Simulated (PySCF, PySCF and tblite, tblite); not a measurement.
# C₆H₁₀Cl₂: a path driven as ring inversion, and NMR exchange, part 4 of 4

PySCF and tblite. Atoms count from 0. The steps go on from the part before.

## Step 22: Single-point energy, minimum 3: PBE0/6-311G**

Job settings and geometry (Å):

```
{"job": {"kind": "sp", "xc": "PBE0", "basis": "6-311G**", "pop": false}, "charge": 0, "multiplicity": 1}
Cl     0.339155     3.020706    -0.530756
C      0.113006     1.246912    -0.527295
C     -1.081937     0.849574     0.322975
C     -1.429270    -0.622562     0.050477
C     -0.191477    -1.428834    -0.362531
C      1.048383    -0.915230     0.363848
C      1.372385     0.529703    -0.040171
Cl     2.072812     1.373488     1.378601
H     -0.064973     0.983842    -1.573423
H     -0.824492     0.999729     1.372408
H     -1.934640     1.488595     0.094345
H     -2.177797    -0.686970    -0.740344
H     -1.866647    -1.053285     0.951635
H     -0.341549    -2.481794    -0.121954
H     -0.034141    -1.360614    -1.440372
H      0.862466    -0.953354     1.438030
H      1.907750    -1.552538     0.154104
H      2.144845     0.571126    -0.811445
```

Standard output:

```text
coarse grid: 15968 points
cycle   1  E = -1154.5022018669  dE =  9.095e-01  |g| = 4.187e-01  |ddm| = 3.465e+00
cycle   2  E = -1154.4939268663  dE =  8.275e-03  |g| = 4.702e-01  |ddm| = 9.701e-01
cycle   3  E = -1154.5465260006  dE = -5.260e-02  |g| = 6.778e-02  |ddm| = 5.345e-01
cycle   4  E = -1154.5472725937  dE = -7.466e-04  |g| = 4.025e-02  |ddm| = 1.010e-01
cycle   5  E = -1154.5476570441  dE = -3.845e-04  |g| = 8.509e-03  |ddm| = 5.177e-02
cycle   6  E = -1154.5476743289  dE = -1.728e-05  |g| = 1.969e-03  |ddm| = 1.315e-02
cycle   7  E = -1154.5476751458  dE = -8.169e-07  |g| = 4.233e-04  |ddm| = 2.538e-03
final grid: 144464 points
cycle   8  E = -1154.5591920925  dE = -7.033e-05  |g| = 8.032e-03  |ddm| = 5.462e-02
cycle   9  E = -1154.5591818652  dE =  1.023e-05  |g| = 1.028e-02  |ddm| = 1.665e-02
cycle  10  E = -1154.5592078388  dE = -2.597e-05  |g| = 1.491e-03  |ddm| = 1.126e-02
cycle  11  E = -1154.5592083425  dE = -5.037e-07  |g| = 3.071e-04  |ddm| = 2.316e-03
cycle  12  E = -1154.5592083628  dE = -2.032e-08  |g| = 9.694e-05  |ddm| = 3.417e-04
cycle  13  E = -1154.5592083649  dE = -2.138e-09  |g| = 2.469e-05  |ddm| = 1.107e-04
cycle  14  E = -1154.5592083651  dE = -1.407e-10  |g| = 3.056e-06  |ddm| = 3.402e-05
converged SCF energy = -1154.5592083651
```

It took 12 s on 1 thread of AMD EPYC 9R14, shared host; peak memory 0.69 GiB.

In short: HOMO -8.11 eV, LUMO 0.14 eV; dipole 3.78 D.

Single-point energy, saddle of leg 4: PBE0/6-311G**:

Job settings and geometry (Å):

```
{"job": {"kind": "sp", "xc": "PBE0", "basis": "6-311G**", "pop": false}, "charge": 0, "multiplicity": 1}
Cl     0.358086     3.060573    -0.501467
C      0.120752     1.287067    -0.509104
C     -1.090156     0.882984     0.309632
C     -1.447239    -0.552436    -0.060866
C     -0.244580    -1.517995    -0.083386
C      1.174213    -0.935176     0.116657
C      1.353926     0.589010     0.032290
Cl     1.727609     1.243431     1.666091
H     -0.016768     1.011292    -1.559065
H     -0.851607     0.967669     1.370429
H     -1.934169     1.539056     0.095380
H     -1.906745    -0.539384    -1.051426
H     -2.199746    -0.919943     0.637010
H     -0.392656    -2.276716     0.685101
H     -0.259204    -2.042384    -1.039704
H      1.547973    -1.251203     1.090466
H      1.830160    -1.387350    -0.629015
H      2.230151     0.841505    -0.569026
```

Standard output:

```text
coarse grid: 15968 points
cycle   1  E = -1154.4955173456  dE =  8.952e-01  |g| = 4.176e-01  |ddm| = 3.432e+00
cycle   2  E = -1154.4868925758  dE =  8.625e-03  |g| = 4.699e-01  |ddm| = 9.548e-01
cycle   3  E = -1154.5396084689  dE = -5.272e-02  |g| = 6.927e-02  |ddm| = 5.331e-01
cycle   4  E = -1154.5404091475  dE = -8.007e-04  |g| = 4.019e-02  |ddm| = 1.022e-01
cycle   5  E = -1154.5407944588  dE = -3.853e-04  |g| = 8.372e-03  |ddm| = 5.132e-02
cycle   6  E = -1154.5408110772  dE = -1.662e-05  |g| = 1.897e-03  |ddm| = 1.332e-02
cycle   7  E = -1154.5408118347  dE = -7.575e-07  |g| = 4.343e-04  |ddm| = 2.638e-03
final grid: 144464 points
cycle   8  E = -1154.5520488533  dE = -5.592e-05  |g| = 8.320e-03  |ddm| = 3.812e-02
cycle   9  E = -1154.5520364648  dE =  1.239e-05  |g| = 1.089e-02  |ddm| = 1.758e-02
cycle  10  E = -1154.5520658515  dE = -2.939e-05  |g| = 1.447e-03  |ddm| = 1.203e-02
cycle  11  E = -1154.5520663184  dE = -4.668e-07  |g| = 2.871e-04  |ddm| = 2.148e-03
cycle  12  E = -1154.5520663365  dE = -1.815e-08  |g| = 8.675e-05  |ddm| = 3.247e-04
cycle  13  E = -1154.5520663382  dE = -1.736e-09  |g| = 2.175e-05  |ddm| = 1.048e-04
cycle  14  E = -1154.5520663384  dE = -1.160e-10  |g| = 2.474e-06  |ddm| = 3.039e-05
converged SCF energy = -1154.5520663384
```

It took 12 s on 1 thread of AMD EPYC 9R14, shared host; peak memory 0.7 GiB.

In short: HOMO -8.16 eV, LUMO 0.20 eV; dipole 3.69 D.

## Step 23: Second level: PBE0/6-311G** + D3(BJ)

Job settings and geometry (Å):

```
{"job": {"smiles": "Cl[C@@H]1CCCC[C@@H]1Cl", "charge": 0, "mult": 1, "motion": "ring", "what": "6-membered ring", "atoms": [1, 2, 3, 4, 5, 6], "ring": [1, 2, 3, 4, 5, 6], "study": "path", "level": {"kind": "nmr", "xc": "PBE0", "basis": "6-311G**", "wide": true}, "fields": [60, 250, 300], "first": 4, "seed": 992, "kind": "pathvar"}, "charge": 0, "multiplicity": 1}
Cl     0.237566     1.795218     1.745047
C      0.275500     1.415409    -0.003809
C     -1.093399     0.910729    -0.449770
C     -1.425137    -0.431356     0.197343
C     -0.341149    -1.460125    -0.109210
C      1.018838    -0.961272     0.377083
C      1.339109     0.365426    -0.292882
Cl     2.946820     0.956809     0.229799
H      0.526400     2.356481    -0.500505
H     -1.851792     1.651041    -0.191743
H     -1.077674     0.804496    -1.537404
H     -2.390068    -0.782820    -0.170708
H     -1.503267    -0.297297     1.277041
H     -0.576406    -2.405736     0.380783
H     -0.299790    -1.640126    -1.186229
H      0.997018    -0.820409     1.458766
H      1.798885    -1.686745     0.142344
H      1.409787     0.236596    -1.377603
```

Standard output:

```text
stationary points (kcal/mol above the start)
  n  kind          group   xTB      DFT    lowest mode
  0  minimum      C1       0.00     0.00     103.7
  1  saddle       C1      11.01    10.03    -222.3
  2  intermediate C1       6.76     9.03      64.4
  3  saddle       C1       7.66     9.44     -81.4
  4  intermediate C1       5.18     6.31      99.6
  5  intermediate C1       6.00     8.32      55.9
  6  saddle       C1      10.93    12.92    -209.5
  7  minimum      C1       0.00     0.00     103.7

GFN2-xTB energies: T/K, barrier G, reaction G (kcal/mol), k forward, k back (1/s)
 150.00    10.88     0.00   0.000217   0.000217
 200.00    10.90     0.00        2.6        2.6
 250.00    10.95     0.00        729        729
 298.15    11.01     0.00   2.76e+04   2.77e+04
 350.00    11.10     0.00    4.5e+05    4.5e+05
 400.00    11.20     0.00   3.31e+06   3.31e+06
 500.00    11.45     0.00   5.32e+07   5.32e+07

CAM-B3LYP/pcSseg-1 + D3(BJ), IEF-PCM chloroform energies: T/K, barrier G, reaction G (kcal/mol), k forward, k back (1/s)
 150.00    12.85     0.00   5.91e-07   5.91e-07
 200.00    12.87     0.00     0.0356     0.0356
 250.00    12.92     0.00       26.3       26.3
 298.15    12.98     0.00   1.87e+03   1.87e+03
 350.00    13.07     0.00   4.91e+04   4.92e+04
 400.00    13.17     0.00   5.09e+05    5.1e+05
 500.00    13.42     0.00    1.3e+07    1.3e+07

PBE0/6-311G** + D3(BJ) energies: T/K, barrier G, reaction G (kcal/mol), k forward, k back (1/s)
 150.00    12.87     0.00    5.5e-07    5.5e-07
 200.00    12.90     0.00     0.0337     0.0337
 250.00    12.94     0.00       25.2       25.2
 298.15    13.00     0.00   1.81e+03   1.81e+03
 350.00    13.09     0.00   4.78e+04   4.78e+04
 400.00    13.19     0.00   4.97e+05   4.98e+05
 500.00    13.44     0.00   1.28e+07   1.28e+07
```

It took 4.8 min on 1 thread of AMD EPYC 9R14, shared host; peak memory 1.2 GiB. This counts the runs that the step sums up.

Barriers by level (kcal/mol; entropies in cal/(mol K)). Zero-point and thermal terms come from xTB in every row. ΔG‡ leaves symmetry out; the rate counts one path and all 3 saddles; effective ΔG‡, where given, is the barrier that would give that rate by Eyring's equation alone:

| level | ΔE‡ | with zero-point | ΔH‡ | ΔS‡ | ΔG‡ (298 K) | ΔE of reaction | k at 298 K (1/s) | effective ΔG‡ |
| --- | --- | --- | --- | --- | --- | --- | --- | --- |
| GFN2-xTB | 10.93 | 10.92 | 10.69 | -1.1 | 11.01 | 0.00 | 2.8e+04 | 11.39 |
| CAM-B3LYP/pcSseg-1 + D3(BJ), IEF-PCM chloroform | 12.90 | 12.89 | 12.66 | -1.1 | 12.98 | 0.00 | 1.9e+03 | 12.99 |
| PBE0/6-311G** + D3(BJ) | 12.92 | 12.91 | 12.69 | -1.1 | 13.00 | 0.00 | 1.8e+03 | 13.01 |

## Step 24: Summary of results

The summary covers parts 1 to 4.

```
                                                 quantity                               value
barrier (CAM-B3LYP/pcSseg-1 + D3(BJ), IEF-PCM chloroform)  ΔE‡ 12.9, ΔG‡(298 K) 13.0 kcal/mol
                                       barrier (GFN2-xTB)                   ΔE‡ 10.9 kcal/mol
                                            rate at 298 K                         1.9e+03 s⁻¹
                                          end of the path   the start, renumbered or mirrored
                                    coalescence of ¹³C C3                    293 K at 300 MHz
```

In words: The barrier is 12.9 kcal/mol at the DFT level (xTB: 10.9); with thermal terms and the count of paths the DFT value gives a rate of 1.9e+03 s⁻¹ at 298 K. An error of 1.4 kcal/mol changes that rate tenfold. The ¹³C lines of C3 and its partners, 574 Hz apart at 300 MHz, merge at 293 K, so by this path alone the exchange at 298 K is intermediate, with broad lines, for them; other paths were not followed. It was not proven that each saddle links the two ends. Low legs of the path were not refined.
